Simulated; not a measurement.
# Hf3TiO8: the cell at several levels of theory, part 3 of 3

The system is Hf3TiO8 (rutile host), a generated structure that needn't be the ground state.

Plane waves. The steps go on from the part before.

**4. Relaxing with PBEsol**

It starts from the cell of step 2.

File input.yaml:

```yaml
crystal:
  lattice:
    - [3.4048142896, -3.4106174966, 0.0]
    - [3.4048142896, 3.4106174966, 0.0]
    - [0.0, 0.0, 6.3499021987]
  atoms:
    - { symbol: Ti, position: [0.5, 0.5, 0.0] }
    - { symbol: Hf, position: [0.0, 0.0, 0.7545870025] }
    - { symbol: O, position: [0.2042174026, 0.2042174026, 0.0] }
    - { symbol: O, position: [0.7957825974, 0.7957825974, 0.0] }
    - { symbol: O, position: [0.690556041, 0.309443959, 0.7619077611] }
    - { symbol: O, position: [0.309443959, 0.690556041, 0.7619077611] }
    - { symbol: Hf, position: [0.5, 0.5, 0.5] }
    - { symbol: Hf, position: [0.0, 0.0, 0.2454129975] }
    - { symbol: O, position: [0.1945474315, 0.1945474315, 0.5] }
    - { symbol: O, position: [0.8054525685, 0.8054525685, 0.5] }
    - { symbol: O, position: [0.690556041, 0.309443959, 0.2380922389] }
    - { symbol: O, position: [0.309443959, 0.690556041, 0.2380922389] }
kpoints:
  mp_grid: { grid: [6, 6, 4] }
hamiltonian:
  xc: pbesol
scf:
  occupations: { method: fermi_dirac, width: 0.02 }
relax:
  f_tol: 0.005
  cell: {}
```

Output:

```text
[... 5 set-up lines as earlier in the session ...]
Functional definition: PBEsol
  exchange = pbesol_x
  correlation = pbesol_c
Crystal: 12 atoms, lattice volume = 147.477 Å³
Basis set: ecut = 420 eV, 2865 PW (Γ), exchange–correlation on 72×72×90 points (8 copies of the dense FFT grid, shifted against one another)
Bands: 83, of which v1, the nominal top of the filled ones, is band 69 counted from 1 (68 counted from 0)
[... 2 set-up lines as earlier in the session ...]
k-points: 39 of 144
[... 4 set-up lines as earlier in the session ...]
PAW frozen core: Ti, regenerated for the run's functional, and the local potential with it (the file was generated under x = pbe(κ = 0.804, μ = 0.2195149727645171), c = pbe(β = 0.06672455060314922))
PAW frozen core: Hf, regenerated for the run's functional, and the local potential with it (the file was generated under x = pbe(κ = 0.804, μ = 0.2195149727645171), c = pbe(β = 0.06672455060314922))
PAW frozen core: O, regenerated for the run's functional, and the local potential with it (the file was generated under x = pbe(κ = 0.804, μ = 0.2195149727645171), c = pbe(β = 0.06672455060314922))
[... 5 set-up lines as earlier in the session ...]
Functional: x = pbesol(κ = 0.804, μ = 0.12345679012345678), c = pbesol(β = 0.046)
SCF iter   1: F=—  HF=-53774.916667 eV  |F-HF|=—  |Δ(HF+E_count)|=         —  Δρ=1.61e-2  dr2=3.16e-1  ethr=1.77e-3  ⟨swp⟩=5.2  Hψ=10011  notcnv=0  defer=40
preconditioner: auto → Resta (q_TF=auto, 2.698 Å⁻¹)  ε∞=5.3  [insulator: Δε(μ)=2.418 eV  Ē_g=16.840 eV  σ=0.020 eV  W_gap=1.00  n_scr=40 (ndim 8)  ℏωp=34.9 eV  f_vac=0.076  D(μ)=0.00/eV (n_scr^D=0)  ε∞_Penn≈5.3]
SCF iter   2: F=—  HF=-53774.840361 eV  |F-HF|=—  |Δ(HF+E_count)|=   7.63e-2  Δρ=4.08e-3  dr2=2.32e-2  ethr=2.29e-4  ⟨swp⟩=2.3  Hψ=5899  notcnv=0  defer=337
SCF iter   3: F=—  HF=-53774.837249 eV  |F-HF|=—  |Δ(HF+E_count)|=   3.11e-3  Δρ=1.64e-3  dr2=3.67e-3  ethr=1.68e-5  ⟨swp⟩=2.7  Hψ=5724  notcnv=0  defer=337
SCF iter   4: F=—  HF=-53774.837113 eV  |F-HF|=—  |Δ(HF+E_count)|=   1.35e-4  Δρ=8.65e-4  dr2=9.07e-4  ethr=2.66e-6  ⟨swp⟩=2.0  Hψ=3984  notcnv=0  defer=337
SCF iter   5: F=—  HF=-53774.836714 eV  |F-HF|=—  |Δ(HF+E_count)|=   3.99e-4  Δρ=3.30e-4  dr2=1.52e-4  ethr=6.57e-7  ⟨swp⟩=2.0  Hψ=4943  notcnv=0  defer=337
SCF iter   6: F=—  HF=-53774.836848 eV  |F-HF|=—  |Δ(HF+E_count)|=   1.34e-4  Δρ=8.03e-5  dr2=8.29e-6  ethr=1.10e-7  ⟨swp⟩=2.0  Hψ=4959  notcnv=0  defer=337
SCF iter   7: F=—  HF=-53774.837214 eV  |F-HF|=—  |Δ(HF+E_count)|=   3.65e-4  Δρ=2.07e-5  dr2=6.53e-7  ethr=6.01e-9  ⟨swp⟩=2.0  Hψ=5928  notcnv=0  defer=337
SCF iter   8: F=—  HF=-53774.837214 eV  |F-HF|=—  |Δ(HF+E_count)|=   1.81e-8  Δρ=1.38e-5  dr2=3.10e-7  ethr=7.25e-11  ⟨swp⟩=5.0  Hψ=12568  notcnv=0
SCF iter   9: F=-53774.837214 eV  HF=-53774.837214 eV  |F-HF|=4.87e-9  |Δ(HF+E_count)|=   1.90e-8  Δρ=3.42e-6  dr2=2.26e-8  ethr=7.25e-11  ⟨swp⟩=2.5  Hψ=12002  notcnv=0
SCF 1 converged in 9 iterations: F = -53774.837214 eV  dr2 = 2.26e-8
relax step   1: F+E_penalty+E_count = -53774.83721383 eV  Δ(F+E_penalty+E_count) = +0.000e0 eV  max|allowed force component| = 9.246e-2 eV/Å  Δτ_max = 0.0000 Å  P = -6.390 GPa  Ω = 147.477 Å³  (9 SCF iters, dr2 threshold 1.00e-7 eV, accepted)
Crystal: 12 atoms, lattice volume = 142.777 Å³
Basis set: ecut = 420 eV, 2797 PW (Γ), exchange–correlation on 72×72×90 points (8 copies of the dense FFT grid, shifted against one another)
[... 2 set-up lines as earlier in the session ...]
iter 1 solved again at ethr=3.61e-5 eV; its pass at ethr=3.10e-3 eV (dr2=4.98e-2 eV) is discarded
SCF iter   1: F=—  HF=-53774.952748 eV  |F-HF|=—  |Δ(HF+E_count)|=         —  Δρ=4.95e-3  dr2=5.12e-2  ethr=3.61e-5  ⟨swp⟩=1.8  Hψ=13154  notcnv=0
preconditioner: auto → Resta (q_TF=auto, 2.713 Å⁻¹)  ε∞=5.3  [insulator: Δε(μ)=2.656 eV  Ē_g=17.022 eV  σ=0.020 eV  W_gap=1.00  n_scr=40 (ndim 8)  ℏωp=35.4 eV  f_vac=0.062  D(μ)=0.00/eV (n_scr^D=0)  ε∞_Penn≈5.3]
SCF iter   2: F=—  HF=-53774.943102 eV  |F-HF|=—  |Δ(HF+E_count)|=   9.65e-3  Δρ=2.36e-3  dr2=1.14e-2  ethr=3.61e-5  ⟨swp⟩=2.7  Hψ=4811  notcnv=0
SCF iter   3: F=—  HF=-53774.940836 eV  |F-HF|=—  |Δ(HF+E_count)|=   2.27e-3  Δρ=1.32e-3  dr2=4.32e-3  ethr=8.27e-6  ⟨swp⟩=2.0  Hψ=6352  notcnv=0
SCF iter   4: F=—  HF=-53774.939868 eV  |F-HF|=—  |Δ(HF+E_count)|=   9.68e-4  Δρ=4.09e-4  dr2=3.17e-4  ethr=3.13e-6  ⟨swp⟩=2.0  Hψ=5341  notcnv=0
SCF iter   5: F=—  HF=-53774.939523 eV  |F-HF|=—  |Δ(HF+E_count)|=   3.45e-4  Δρ=2.55e-4  dr2=9.22e-5  ethr=2.30e-7  ⟨swp⟩=2.0  Hψ=5910  notcnv=0
SCF iter   6: F=—  HF=-53774.939550 eV  |F-HF|=—  |Δ(HF+E_count)|=   2.71e-5  Δρ=1.00e-4  dr2=1.41e-5  ethr=6.68e-8  ⟨swp⟩=2.0  Hψ=4991  notcnv=0
SCF iter   7: F=—  HF=-53774.939551 eV  |F-HF|=—  |Δ(HF+E_count)|=   1.13e-6  Δρ=3.78e-5  dr2=2.09e-6  ethr=1.02e-8  ⟨swp⟩=2.0  Hψ=5923  notcnv=0
SCF iter   8: F=-53774.939552 eV  HF=-53774.939552 eV  |F-HF|=2.57e-7  |Δ(HF+E_count)|=   3.43e-7  Δρ=1.47e-5  dr2=3.54e-7  ethr=8.70e-10  ⟨swp⟩=4.0  Hψ=11396  notcnv=0
SCF 2 converged in 8 iterations: F = -53774.939552 eV  dr2 = 3.54e-7
relax step   2: F+E_penalty+E_count = -53774.93955194 eV  Δ(F+E_penalty+E_count) = -1.023e-1 eV  max|allowed force component| = 2.313e-1 eV/Å  Δτ_max = 0.0056 Å  P = +0.965 GPa  Ω = 142.777 Å³  energy of the carried Pulay correction = +2.238e-2 eV  (8 SCF iters, dr2 threshold 1.20e-6 eV, accepted)
Crystal: 12 atoms, lattice volume = 143.307 Å³
Basis set: ecut = 420 eV, 2813 PW (Γ), exchange–correlation on 72×72×90 points (8 copies of the dense FFT grid, shifted against one another)
iter 1 solved again at ethr=2.16e-6 eV; its pass at ethr=3.10e-3 eV (dr2=2.98e-3 eV) is discarded
SCF iter   1: F=—  HF=-53774.941773 eV  |F-HF|=—  |Δ(HF+E_count)|=         —  Δρ=1.10e-3  dr2=2.78e-3  ethr=2.16e-6  ⟨swp⟩=2.1  Hψ=13024  notcnv=0
preconditioner: auto → Resta (q_TF=auto, 2.711 Å⁻¹)  ε∞=5.3  [insulator: Δε(μ)=2.588 eV  Ē_g=16.958 eV  σ=0.020 eV  W_gap=1.00  n_scr=40 (ndim 8)  ℏωp=35.4 eV  f_vac=0.068  D(μ)=0.00/eV (n_scr^D=0)  ε∞_Penn≈5.3]
SCF iter   2: F=—  HF=-53774.941636 eV  |F-HF|=—  |Δ(HF+E_count)|=   1.38e-4  Δρ=5.02e-4  dr2=3.57e-4  ethr=2.02e-6  ⟨swp⟩=2.2  Hψ=4824  notcnv=0
SCF iter   3: F=—  HF=-53774.941774 eV  |F-HF|=—  |Δ(HF+E_count)|=   1.38e-4  Δρ=2.64e-4  dr2=1.33e-4  ethr=2.58e-7  ⟨swp⟩=2.0  Hψ=6045  notcnv=0
SCF iter   4: F=—  HF=-53774.941739 eV  |F-HF|=—  |Δ(HF+E_count)|=   3.47e-5  Δρ=8.63e-5  dr2=1.38e-5  ethr=9.65e-8  ⟨swp⟩=2.0  Hψ=4309  notcnv=0
SCF iter   5: F=—  HF=-53774.941738 eV  |F-HF|=—  |Δ(HF+E_count)|=   1.30e-6  Δρ=4.36e-5  dr2=2.76e-6  ethr=1.00e-8  ⟨swp⟩=2.1  Hψ=5923  notcnv=0
SCF iter   6: F=-53774.941738 eV  HF=-53774.941738 eV  |F-HF|=9.91e-8  |Δ(HF+E_count)|=   3.60e-7  Δρ=1.31e-5  dr2=3.32e-7  ethr=8.70e-10  ⟨swp⟩=4.1  Hψ=10768  notcnv=0
SCF 3 converged in 6 iterations: F = -53774.941738 eV  dr2 = 3.32e-7
relax step   3: F+E_penalty+E_count = -53774.94173820 eV  Δ(F+E_penalty+E_count) = -2.186e-3 eV  max|allowed force component| = 5.138e-2 eV/Å  Δτ_max = 0.0065 Å  P = -0.038 GPa  Ω = 143.307 Å³  energy of the carried Pulay correction = +1.982e-2 eV  (6 SCF iters, dr2 threshold 1.20e-6 eV, accepted)
[... 9 lines left out ...]
relax step   4: F+E_penalty+E_count = -53774.94191171 eV  Δ(F+E_penalty+E_count) = -1.735e-4 eV  max|allowed force component| = 7.975e-3 eV/Å  Δτ_max = 0.0012 Å  P = -0.026 GPa  Ω = 143.294 Å³  energy of the carried Pulay correction = +1.988e-2 eV  (5 SCF iters, dr2 threshold 1.65e-7 eV, accepted)
[... 9 lines left out ...]
relax step   5: F+E_penalty+E_count = -53774.94205044 eV  Δ(F+E_penalty+E_count) = -1.387e-4 eV  max|allowed force component| = 5.756e-3 eV/Å  Δτ_max = 0.0003 Å  P = +0.002 GPa  Ω = 143.269 Å³  energy of the carried Pulay correction = +2.000e-2 eV  (5 SCF iters, dr2 threshold 9.43e-9 eV, accepted)
[... 10 lines left out ...]
relax step   6: F+E_penalty+E_count = -53774.94207734 eV  Δ(F+E_penalty+E_count) = -2.691e-5 eV  max|allowed force component| = 1.094e-3 eV/Å  Δτ_max = 0.0004 Å  P = -0.000 GPa  Ω = 143.265 Å³  energy of the carried Pulay correction = +2.002e-2 eV  (6 SCF iters, dr2 threshold 2.07e-9 eV, accepted)
[... 12 lines left out ...]
relax step   7: F+E_penalty+E_count = -53774.92481079 eV  Δ(F+E_penalty+E_count) = +1.727e-2 eV  max|allowed force component| = 1.893e-3 eV/Å  Δτ_max = 0.0000 Å  P = -0.222 GPa  Ω = 143.265 Å³  stress off target by 2.31e-1 GPa  SCF on the basis re-selected at this cell (its energy is not comparable with the rows above)  (7 SCF iters)
[... 11 lines left out ...]
relax step   8: F+E_penalty+E_count = -53774.92557686 eV  Δ(F+E_penalty+E_count) = -7.661e-4 eV  max|allowed force component| = 4.742e-4 eV/Å  Δτ_max = 0.0002 Å  P = -0.005 GPa  Ω = 143.125 Å³  energy of the carried Pulay correction = +6.661e-4 eV  (5 SCF iters, dr2 threshold 1.34e-7 eV, accepted)
iter 1 solved again at ethr=5.95e-8 eV; its pass at ethr=3.10e-3 eV (dr2=8.21e-5 eV) is discarded
SCF iter   1: F=—  HF=-53774.924347 eV  |F-HF|=—  |Δ(HF+E_count)|=         —  Δρ=1.21e-5  dr2=9.00e-8  ethr=5.95e-8  ⟨swp⟩=3.1  Hψ=19669  notcnv=0
preconditioner: auto → Resta (q_TF=auto, 2.712 Å⁻¹)  ε∞=5.3  [insulator: Δε(μ)=2.610 eV  Ē_g=16.974 eV  σ=0.020 eV  W_gap=1.00  n_scr=40 (ndim 8)  ℏωp=35.4 eV  f_vac=0.069  D(μ)=0.00/eV (n_scr^D=0)  ε∞_Penn≈5.3]
SCF iter   2: F=—  HF=-53774.924987 eV  |F-HF|=—  |Δ(HF+E_count)|=   6.40e-4  Δρ=6.32e-6  dr2=3.68e-8  ethr=6.52e-11  ⟨swp⟩=2.6  Hψ=5960  notcnv=0
SCF iter   3: F=—  HF=-53774.924987 eV  |F-HF|=—  |Δ(HF+E_count)|=   1.80e-8  Δρ=3.39e-6  dr2=1.41e-8  ethr=2.67e-11  ⟨swp⟩=2.0  Hψ=5288  notcnv=0
SCF iter   4: F=—  HF=-53774.924987 eV  |F-HF|=—  |Δ(HF+E_count)|=   1.70e-9  Δρ=9.91e-7  dr2=1.47e-9  ethr=1.02e-11  ⟨swp⟩=2.0  Hψ=5280  notcnv=0
SCF iter   5: F=—  HF=-53774.924987 eV  |F-HF|=—  |Δ(HF+E_count)|=  7.42e-10  Δρ=5.92e-7  dr2=5.97e-10  ethr=1.07e-12  ⟨swp⟩=2.0  Hψ=5771  notcnv=0
SCF iter   6: F=—  HF=-53774.924987 eV  |F-HF|=—  |Δ(HF+E_count)|=  8.00e-11  Δρ=3.59e-7  dr2=1.62e-10  ethr=1.00e-12  ⟨swp⟩=2.0  Hψ=4628  notcnv=0
SCF iter   7: F=-53774.924987 eV  HF=-53774.924987 eV  |F-HF|=0.00e0  |Δ(HF+E_count)|=  2.91e-11  Δρ=9.34e-8  dr2=8.77e-12  ethr=1.00e-12  ⟨swp⟩=4.0  Hψ=10731  notcnv=0
SCF 9 converged in 7 iterations: F = -53774.924987 eV  dr2 = 8.77e-12
relax step   9: F+E_penalty+E_count = -53774.92498725 eV  Δ(F+E_penalty+E_count) = +5.896e-4 eV  max|allowed force component| = 4.400e-4 eV/Å  Δτ_max = 0.0000 Å  P = -0.009 GPa  Ω = 143.125 Å³  stress off target by 1.14e-2 GPa  SCF on the basis re-selected at this cell (its energy is not comparable with the rows above)  (7 SCF iters)
basis re-selected at this cell: Δ(F+E_penalty+E_count) = +5.896e-4 eV, ΔP = -0.004 GPa vs the last step (what re-selecting the basis moved, of the pressure what is left beyond the Pulay correction that the steps carried, after the strain that the cell walked since its last selection, with what the two solves' SCF thresholds leave and, on support functions, any second-order correction that the steps lacked; it is no measure of the basis error at this ecutwfc). This SCF's stress stands 1.14e-2 GPa from its target on what of the cell is left free (relax.cell.stress_tol is 5.00e-2 GPa) and its largest allowed force component is 4.40e-4 eV/Å (relax.f_tol is 5.00e-3 eV/Å): within both
SCF converged after 7 iterations
Free energy (F): -53774.924987 eV
Harris-Foulkes:  -53774.924987 eV  (|F-HF|=0.00e0)
Internal energy: -53774.924987 eV  (E = F + TS)
E sigma→0 (E₀):  -53774.924987 eV
Fermi energy:    13.035293 eV
--- Per-component energies (eV) ---
  E_band       = -397.947624
  E_kinetic    = 2933.513689
  E_local      = -21449.170825  (includes V_loc(G=0)·N_el)
  E_nonlocal   = -3320.763067
  E_hartree    = 9647.989015
  E_xc         = -1572.220640
  E_vxc        = -1666.848383  (∫ρ·V_xc dr)
  E_paw        = -22660.846163  (= ΣΔE_a)
  E_vpaw       = 3809.323027  (= ΣTr[D̂ρ^β])
  E_aug_tail   = 0.020001  (compensation charges beyond the density's cutoff)
  E_ewald      = -17357.621959
  E_core_change = 4.174962  (= ΣΔE_core)
  E_smearing   = -0.000000  (= −TS)
  E_closure    = 0.000000  (closes the sum)
  Σ components = -53774.924987   (vs F -53774.924987, Δ=0.00e0)
--- Forces (eV/Å), atoms counted from 1 ---
  atom   1  Ti     0.00000000    -0.00000000     0.00000000
  atom   2  Hf    -0.00000000     0.00000000     0.00020595
  atom   3  O      0.00043999    -0.00000000     0.00000000
  atom   4  O     -0.00043999     0.00000000     0.00000000
  atom   5  O      0.00000000    -0.00014679     0.00009933
  atom   6  O     -0.00000000     0.00014679     0.00009933
  atom   7  Hf     0.00000000    -0.00000000     0.00000000
  atom   8  Hf     0.00000000    -0.00000000    -0.00020595
  atom   9  O     -0.00034848    -0.00000000     0.00000000
  atom  10  O      0.00034848     0.00000000     0.00000000
  atom  11  O      0.00000000    -0.00014679    -0.00009933
  atom  12  O     -0.00000000     0.00014679    -0.00009933
  max |Σ_I F_I| component: 5.42e-20 eV/Å
--- Stress (GPa, compression-positive) ---
       -0.006564      -0.000000      -0.000000
       -0.000000      -0.011424      -0.000000
       -0.000000      -0.000000      -0.010318
  P = ⅓ Tr σ = -0.0094 GPa (-0.094 kbar)
--- Band table (eV; the first three rows and the last of 39) ---
  k-point 0: bands = ["-48.6906", "-48.6038", "-48.5760", "-44.7593", "-21.1835", "-21.0921", "-21.0758", "-17.9134", "-17.6377", "-17.6006", "-17.5374", "-17.4101", "-17.3735", "-17.3671", "-17.3319", "-17.1652", "-6.0370", "-5.1657", "-4.8856", "-4.6272", "-4.5943", "-4.4368", "-4.0978", "-4.0668", "1.4442", "1.4445", "1.4591", "1.4698", "1.4773", "1.4845", "1.4895", "1.5388", "1.5529", "1.5566", "1.5644", "1.5657", "1.5658", "1.5757", "1.5782", "1.5925", "1.6043", "1.6052", "1.6191", "1.6202", "1.6564", "6.0440", "6.5590", "7.1583", "7.4787", "7.6477", "8.0561", "8.0880", "8.2178", "8.3788", "8.4014", "8.4120", "9.1586", "9.4274", "9.6027", "9.6922", "9.7392", "9.8285", "10.0541", "10.4277", "10.8166", "11.0474", "11.2874", "11.3572", "11.7438", "14.3553", "14.7501", "14.8677", "15.3302", "16.2590", "16.7671", "17.0508", "17.2685", "17.4502", "17.5702", "17.5875", "18.1336", "18.4317", "18.5013"]
  k-point 1: bands = ["-48.6906", "-48.5999", "-48.5799", "-44.7593", "-21.1787", "-21.0919", "-21.0757", "-17.8129", "-17.6210", "-17.5984", "-17.5476", "-17.4213", "-17.3935", "-17.3501", "-17.3390", "-17.2817", "-5.8551", "-5.0641", "-4.8586", "-4.7755", "-4.5510", "-4.4485", "-4.2135", "-4.1465", "1.4444", "1.4448", "1.4554", "1.4708", "1.4772", "1.4833", "1.4881", "1.5457", "1.5570", "1.5601", "1.5635", "1.5695", "1.5716", "1.5744", "1.5812", "1.5885", "1.5947", "1.5992", "1.6075", "1.6218", "1.6466", "6.3015", "6.7427", "7.3264", "7.5333", "7.7687", "7.8895", "7.9189", "8.0551", "8.2549", "8.2584", "8.5750", "8.6208", "9.5880", "9.6002", "9.8349", "9.9668", "10.0648", "10.4401", "10.4619", "10.4734", "10.7294", "11.0384", "11.1813", "11.6507", "14.5278", "14.6676", "14.9358", "15.5916", "16.3724", "16.6317", "16.7825", "17.3597", "17.4518", "17.4537", "17.6819", "18.0727", "18.6493", "18.6940"]
  k-point 2: bands = ["-48.6906", "-48.5928", "-48.5870", "-44.7593", "-21.1739", "-21.0917", "-21.0757", "-17.6009", "-17.5992", "-17.5962", "-17.5474", "-17.5216", "-17.4371", "-17.4040", "-17.3449", "-17.3426", "-5.4835", "-5.2998", "-4.8826", "-4.5530", "-4.5505", "-4.4440", "-4.4078", "-4.2931", "1.4446", "1.4450", "1.4518", "1.4717", "1.4771", "1.4823", "1.4868", "1.5585", "1.5614", "1.5657", "1.5670", "1.5697", "1.5704", "1.5782", "1.5795", "1.5833", "1.5913", "1.5914", "1.5939", "1.6226", "1.6338", "6.8564", "7.0917", "7.1049", "7.3424", "7.7589", "7.7903", "7.8411", "8.0393", "8.1365", "8.1688", "8.5889", "8.6966", "9.4008", "9.4104", "10.0274", "10.1663", "10.2030", "10.3430", "10.4686", "10.6014", "10.6966", "10.7855", "11.0540", "11.4128", "14.5869", "14.6617", "15.0079", "15.8479", "16.4901", "16.5390", "16.6423", "17.1366", "17.3291", "17.3368", "18.0619", "18.0690", "18.6769", "18.7744"]
  k-point 38: bands = ["-48.6904", "-48.5928", "-48.5871", "-44.7593", "-21.1735", "-21.0931", "-21.0775", "-17.6191", "-17.6128", "-17.5887", "-17.5554", "-17.5203", "-17.4412", "-17.4095", "-17.3365", "-17.3356", "-5.1459", "-5.0558", "-4.9430", "-4.7534", "-4.6178", "-4.5287", "-4.4808", "-4.3587", "1.4413", "1.4431", "1.4536", "1.4777", "1.4788", "1.4844", "1.4936", "1.5587", "1.5639", "1.5661", "1.5684", "1.5688", "1.5746", "1.5800", "1.5814", "1.5842", "1.5849", "1.5856", "1.5867", "1.6094", "1.6212", "6.8532", "6.9658", "7.0864", "7.2184", "7.3469", "7.4708", "7.5735", "7.6554", "9.1416", "9.1502", "9.1597", "9.3262", "9.7622", "9.9726", "10.0128", "10.0456", "10.0898", "10.2830", "10.3085", "10.3146", "10.3835", "10.6467", "10.7948", "10.8171", "14.6668", "14.7784", "15.0604", "15.9627", "16.6665", "16.8176", "17.0391", "17.3032", "17.3306", "17.3729", "17.6165", "17.6433", "18.3762", "18.5132"]
--- Relaxed structure (7 steps of the walk, 7 accepted, 2 SCFs on fresh bases) ---
  F+E_penalty+E_count = -53774.92498725 eV   max|allowed force component| = 4.400e-4 eV/Å   (the final SCF, on the basis selected at the relaxed cell)
  cell:  # Å, volume = 143.1248 Å³
    - [3.3695364323025636, -3.3740147359275996, 0.0]
    - [3.3695364323025636, 3.3740147359275996, 0.0]
    - [0.0, 0.0, 6.29459518307015]
  atoms:
    - { symbol: Ti, position: [0.5, 0.5, 0.0] }
    - { symbol: Hf, position: [7.960802559754884e-21, 7.960802559754884e-21, 0.7545614106625921] }
    - { symbol: O, position: [0.204851386468695, 0.204851386468695, 0.0] }
    - { symbol: O, position: [0.7951486135313052, 0.7951486135313052, 0.0] }
    - { symbol: O, position: [0.6907569193233956, 0.3092430806766044, 0.7620395304085735] }
    - { symbol: O, position: [0.3092430806766044, 0.6907569193233956, 0.7620395304085735] }
    - { symbol: Hf, position: [0.5, 0.5, 0.5] }
    - { symbol: Hf, position: [7.960802559754884e-21, 7.960802559754884e-21, 0.24543858933740786] }
    - { symbol: O, position: [0.19463791868802868, 0.19463791868802868, 0.5] }
    - { symbol: O, position: [0.8053620813119714, 0.8053620813119714, 0.5] }
    - { symbol: O, position: [0.6907569193233956, 0.3092430806766044, 0.23796046959142664] }
    - { symbol: O, position: [0.3092430806766044, 0.6907569193233956, 0.23796046959142664] }
```

Wall time 18 s (1 × NVIDIA H100 80GB HBM3 with 2 threads of AMD EPYC 7R13 (Zen 3), shared host); peak host memory 1.2 GiB.

Ionic steps:

```csv
step,energy change (meV/atom),largest force (eV/Å),pressure (GPa),volume (Å³/atom)
1,0.0,0.0925,-6.39,12.290
2,-8.5,0.2313,0.96,11.898
3,-8.7,0.0514,-0.04,11.942
4,-8.7,0.0080,-0.03,11.941
5,-8.7,0.0058,0.00,11.939
6,-8.7,0.0011,0.00,11.939
7,-7.3,0.0019,-0.22,11.939
8,-7.4,0.0005,-0.01,11.927
9,-7.3,0.0004,-0.01,11.927
```

Step 7 solves the same cell on a plane-wave basis chosen anew, so the energy can jump there without a move.

The table lists every geometry solved, with passes on a fresh basis, whose energies don't compare exactly with the rows above.

|  | before | after | change |
| --- | --- | --- | --- |
| a (Å) | 6.810 | 6.739 | -1.04 % |
| b (Å) | 6.821 | 6.748 | -1.07 % |
| c (Å) | 6.350 | 6.295 | -0.87 % |
| volume (Å³/atom) | 12.290 | 11.927 | -2.95 % |
| shortest distance (Å) | 1.994 | 1.975 | -0.94 % |
| space group | Cmmm | Cmmm | same |

**5. All levels compared**

What follows sums up all 3 parts.

```
 level  a (Å)  b (Å)  c (Å)  volume (Å³/atom)  space group  SCF geometries
   PBE  6.810  6.821  6.350            12.290         Cmmm              11
r2SCAN  6.747  6.760  6.317            12.007         Cmmm               7
PBEsol  6.739  6.748  6.295            11.927         Cmmm               9
```

What this shows: The first relaxation changed the volume by -21.4 % from the start. PBEsol gives the smallest cell and PBE the largest; they differ by 3.0 % in volume, a mean of 1.0 % in length. The meshes differ: PBE 4×4×4, r2SCAN 6×6×4, PBEsol 6×6×4.
